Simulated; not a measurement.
# FeCo3: a trial structure relaxed, part 2 of 2

Aim: relax FeCo3 from this start, BiF3 (D0_3) type (Fm-3m, No. 225), and see where it ends.

DFT PBE, scalar-relativistic, plane waves, PAW. Earlier steps stand in the parts before.

**4. Full relaxation**

The input, input.yaml:

```yaml
crystal:
  lattice:
    - [0.0, 2.8266183027, 2.8266183027]
    - [2.8266183027, 0.0, 2.8266183027]
    - [2.8266183027, 2.8266183027, 0.0]
  atoms:
    - { symbol: Fe, position: [0.0, 0.0, 0.0], spin: 2.97 }
    - { symbol: Co, position: [0.5, 0.5, 0.5], spin: 2.05 }
    - { symbol: Co, position: [0.25, 0.25, 0.25], spin: 2.05 }
    - { symbol: Co, position: [0.75, 0.75, 0.75], spin: 2.05 }
basis:
  ecutwfc: 420
kpoints:
  mp_grid: { grid: [14, 14, 14] }
hamiltonian:
  xc: pbe
scf:
  occupations: { method: gaussian, width: 0.1 }
output:
  forces: true
  stress: true
  eigenvalues: true
  populations: true
magnetization:
  spin_polarized: true
relax:
  adjacent_minimum: "off"
  f_tol: 0.01
  max_steps: 80
  cell: { stress_tol: 0.05 }
```

On the command line:

```bash
dft run input.yaml --threads 1 --pin off --max-ram 2560MiB --backend cpu --events-out ev --progress --plain --runs-dir out
```

The log of the run, cut to the lines that bear on the results:

```text
Warning: RAYON_NUM_THREADS=1 ignored (pool sized by the plan → 1); use --threads N
[...]
Pseudopotentials: kind: paw
Pseudopotential: Fe, paw, valence charge 16, recommended cutoff 420 eV (normal), Fe.paw
Pseudopotential: Co, paw, valence charge 17, recommended cutoff 420 eV (normal), Co.paw
Functional definition: PBE
[...]
Crystal: 4 atoms, lattice volume = 45.168 Å³
Basis set: ecut = 420 eV, 893 PW (Γ), exchange–correlation on 54×54×54 points (8 copies of the dense FFT grid, shifted against one another)
Bands: 46, of which v1, the nominal top of the filled ones, is band 34 counted from 1 (33 counted from 0)
Symmetry: 48 space group operations
Space group: Fm-3m (ITA 225), of the structure as read, at distance tolerance 3.6e-5 Å
Magnetic group: BNS 225.116 (UNI 1618), of the structure as read, at distance tolerance 3.6e-5 Å
k-points: 104 of 2744
[...]
Starting moments: Σ|m| = 9.12 μB on 4 of 4 sites
[...]
  F+E_penalty+E_count = -19858.84318894 eV   max|allowed force component| = 3.238e-17 eV/Å   (the final SCF, on the basis selected at the relaxed cell)
  cell:  # Å, volume = 45.1592 Å³
    - [-1.7515341363078592e-35, 2.8264328396951632, 2.8264328396951632]
    - [2.8264328396951632, 1.9107645123358462e-35, 2.8264328396951632]
    - [2.8264328396951632, 2.8264328396951632, -4.776911280839618e-36]
  atoms:
    - { symbol: Fe, position: [1.0224757882806623e-35, -1.0912322946509454e-35, -4.7020578550000084e-36] }
    - { symbol: Co, position: [0.49999999999999994, 0.49999999999999994, 0.49999999999999994] }
    - { symbol: Co, position: [0.24999999999999997, 0.24999999999999997, 0.24999999999999997] }
    - { symbol: Co, position: [0.7499999999999999, 0.7499999999999999, 0.7499999999999999] }
--- Löwdin populations: 4 sites ---
  site symbol       q [e]    m [muB]
     0     Fe     15.7821     2.7474
     1     Co     16.7441     1.8443
     2     Co     16.7555     1.8308
     3     Co     16.7555     1.8308
  spilling = 0.014371 (of n_electrons = 67.000000)
```

Wall time 1.7 min (1 thread of Intel Xeon Platinum 8375C at 2.90GHz (Ice Lake), shared host); peak memory 0.66 GiB.

Step by step:

```
step  energy from step 1 (eV/cell)  largest force component (eV/Å)  pressure (GPa)  volume (Å³)
   1                        0.0000                          0.0000           -0.07        45.17
   2                        0.0000                          0.0000           -0.03        45.16
   3                        0.0000                          0.0000           -0.03        45.16
```

Step 1 is the start. Step 3 repeats the geometry before it on a plane-wave basis chosen anew for that cell, so its energy need not be comparable with the rows above.

Lengths and angles in the start's conventional setting:

|  | before | after | change |
| --- | --- | --- | --- |
| a (Å) | 5.653 | 5.653 | 0.0 % |
| b (Å) | 5.653 | 5.653 | 0.0 % |
| c (Å) | 5.653 | 5.653 | 0.0 % |
| volume (Å³/atom) | 11.29 | 11.29 | 0.0 % |
| shortest distance (Å) | 2.448 | 2.448 | 0.0 % |
| space group (0.01 Å) | Fm-3m | Fm-3m | same |

Forces and stress were held to the start's 48 operations: a distortion of lower symmetry was not tested.

Per atom:

```
atom  moment in the atom's sphere (μB)  Löwdin electrons
 Fe1                              2.68             15.78
 Co2                              1.85             16.74
 Co3                              1.84             16.76
 Co4                              1.84             16.76
```

The Löwdin counts miss 0.96 of the 67 electrons, which the atomic orbitals do not span, so they are no charges.

**5. A further run, with the input changed**

The input, input.yaml:

```yaml
crystal:
  lattice:
    - [0.0, 2.8264328397, 2.8264328397]
    - [2.8264328397, 0.0, 2.8264328397]
    - [2.8264328397, 2.8264328397, 0.0]
  atoms:
    - { symbol: Fe, position: [0.0, 0.0, 0.0], spin: 2.97 }
    - { symbol: Co, position: [0.5, 0.5, 0.5], spin: 2.05 }
    - { symbol: Co, position: [0.25, 0.25, 0.25], spin: 2.05 }
    - { symbol: Co, position: [0.75, 0.75, 0.75], spin: 2.05 }
basis:
  ecutwfc: 420
kpoints:
  mp_grid: { grid: [14, 14, 14], kspacing: 0.3 }
hamiltonian:
  xc: pbe
scf:
  occupations: { method: gaussian, width: 0.1 }
  max_iter: 75
output:
  forces: true
  eigenvalues: true
  stress: true
magnetization:
  spin_polarized: true
```

On the command line:

```bash
dft run input.yaml --threads 1 --pin off --max-ram 2560MiB --backend cpu --events-out ev --progress --plain --runs-dir out
```

The log of the run:

```text
Error: invalid value for `kpoints.mp_grid.kspacing`: mutually exclusive with `grid` — set one or the other
```

It took 0.1 s on 1 thread of Intel Xeon Platinum 8375C at 2.90GHz (Ice Lake), shared host; peak memory 0.088 GiB.

**6. Diagnosis**

The program refused the input before any cycle. It says: «invalid value for `kpoints.mp_grid.kspacing`: mutually exclusive with `grid` — set one or the other»

The suspect setting: kpoints.mp_grid.kspacing is 0.3. The mesh can't be built from what was typed.

Fix: delete kpoints.mp_grid.kspacing.

**7. Results**

This closing draws on all 2 parts. Changes of volume or cell count from the first structure of part 1.

Formation energies count from the elements, computed with the same settings in runs not shown here.

| quantity | value |
| --- | --- |
| cell (conventional) | a = 5.653 Å, b = 5.653 Å, c = 5.653 Å, α = 90.00°, β = 90.00°, γ = 90.00° |
| space group | Fm-3m (No. 225) |
| volume | 11.29 Å³/atom |
| gap on the mesh | none (metal) |
| formation energy from the elements | +0.028 eV/atom |
| largest moment | 2.68 μB |

In words: The space group stayed Fm-3m, and from the first guess the volume went from 11.82 to 11.29 Å³/atom. The formation energy of +0.03 eV/atom is positive, so the elements lie lower than this structure; another structure of the compound can lie lower.
